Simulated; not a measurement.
Task: energies of removing a hydrogen of CH6AsBSi, SMILES B[SiH]1C[AsH]1, with the DFT code, driven from Python. Give the script and its output. Settings (for the species named): MP2, def2-TZVP basis, multiplicity 1.

The script reads `ch6asbsi.xyz`:
```text
10

B    -1.83690    0.12060   -0.66070
Si    0.00010    0.54680   -0.45710
C     0.64850   -0.31710    1.00170
As    1.47850   -1.34890   -0.47330
H    -2.25700   -0.45310   -1.62880
H    -2.65780    0.54180    0.14370
H     0.61220    1.89540   -0.58790
H     1.49090    0.27130    1.56400
H    -0.07730   -0.84960    1.64860
H     2.68180   -0.45840   -0.54730
```

`bde_ch6asbsi.py`
```python
import dft as az


def energy(molecule, charge=0, unpaired=0):
    calc = (
        molecule.calculation()
        .basis(gaussian="def2-TZVP")
        .correlation("mp2", electrons="valence")
        .scf(lower_state_search="light")
    )
    if charge:
        calc = calc.charge(charge)
    if unpaired:
        calc = calc.spin("collinear", total=unpaired)
    report = calc.run(threads=1).report
    if report["published_state_doubts"]:
        print("  doubts:", report["published_state_doubts"])
    return report["free_energy_ev"]

def without(molecule, index):
    rest = az.Crystal.molecule()
    for i, site in enumerate(molecule.cartesian_sites):
        if i != index:
            rest = rest.atom(site.symbol, site.position_ang)
    return rest

ch6asbsi = az.Crystal.molecule_from_extxyz("ch6asbsi.xyz")

whole = energy(ch6asbsi, 0)
hydrogen = energy(az.Crystal.molecule().atom("H", (0, 0, 0)), 0, 1)
print(f"E(molecule) = {whole:.5f} eV, E(H) = {hydrogen:.5f} eV")
for index in [5, 6, 8]:
    radical = energy(without(ch6asbsi, index), 0, 1)
    print(f"H{index}: homolysis {(radical + hydrogen - whole):.3f} eV")
```

```console
$ python bde_ch6asbsi.py
E(molecule) = -70471.26176 eV, E(H) = -13.60052 eV
H5: homolysis 4.387 eV
H6: homolysis 3.590 eV
H8: homolysis 4.782 eV
```

What to keep in mind:
- The settings weren't tested for convergence.
- The geometry is a force-field or estimated start, not a minimum of this method, and the basis set is short of its limit. All parts are taken at fixed geometry, without zero-point energy.
- It ran for 55 s on 1 thread of Arm Neoverse V2, with other jobs on the host, peak memory 0.56 GiB.
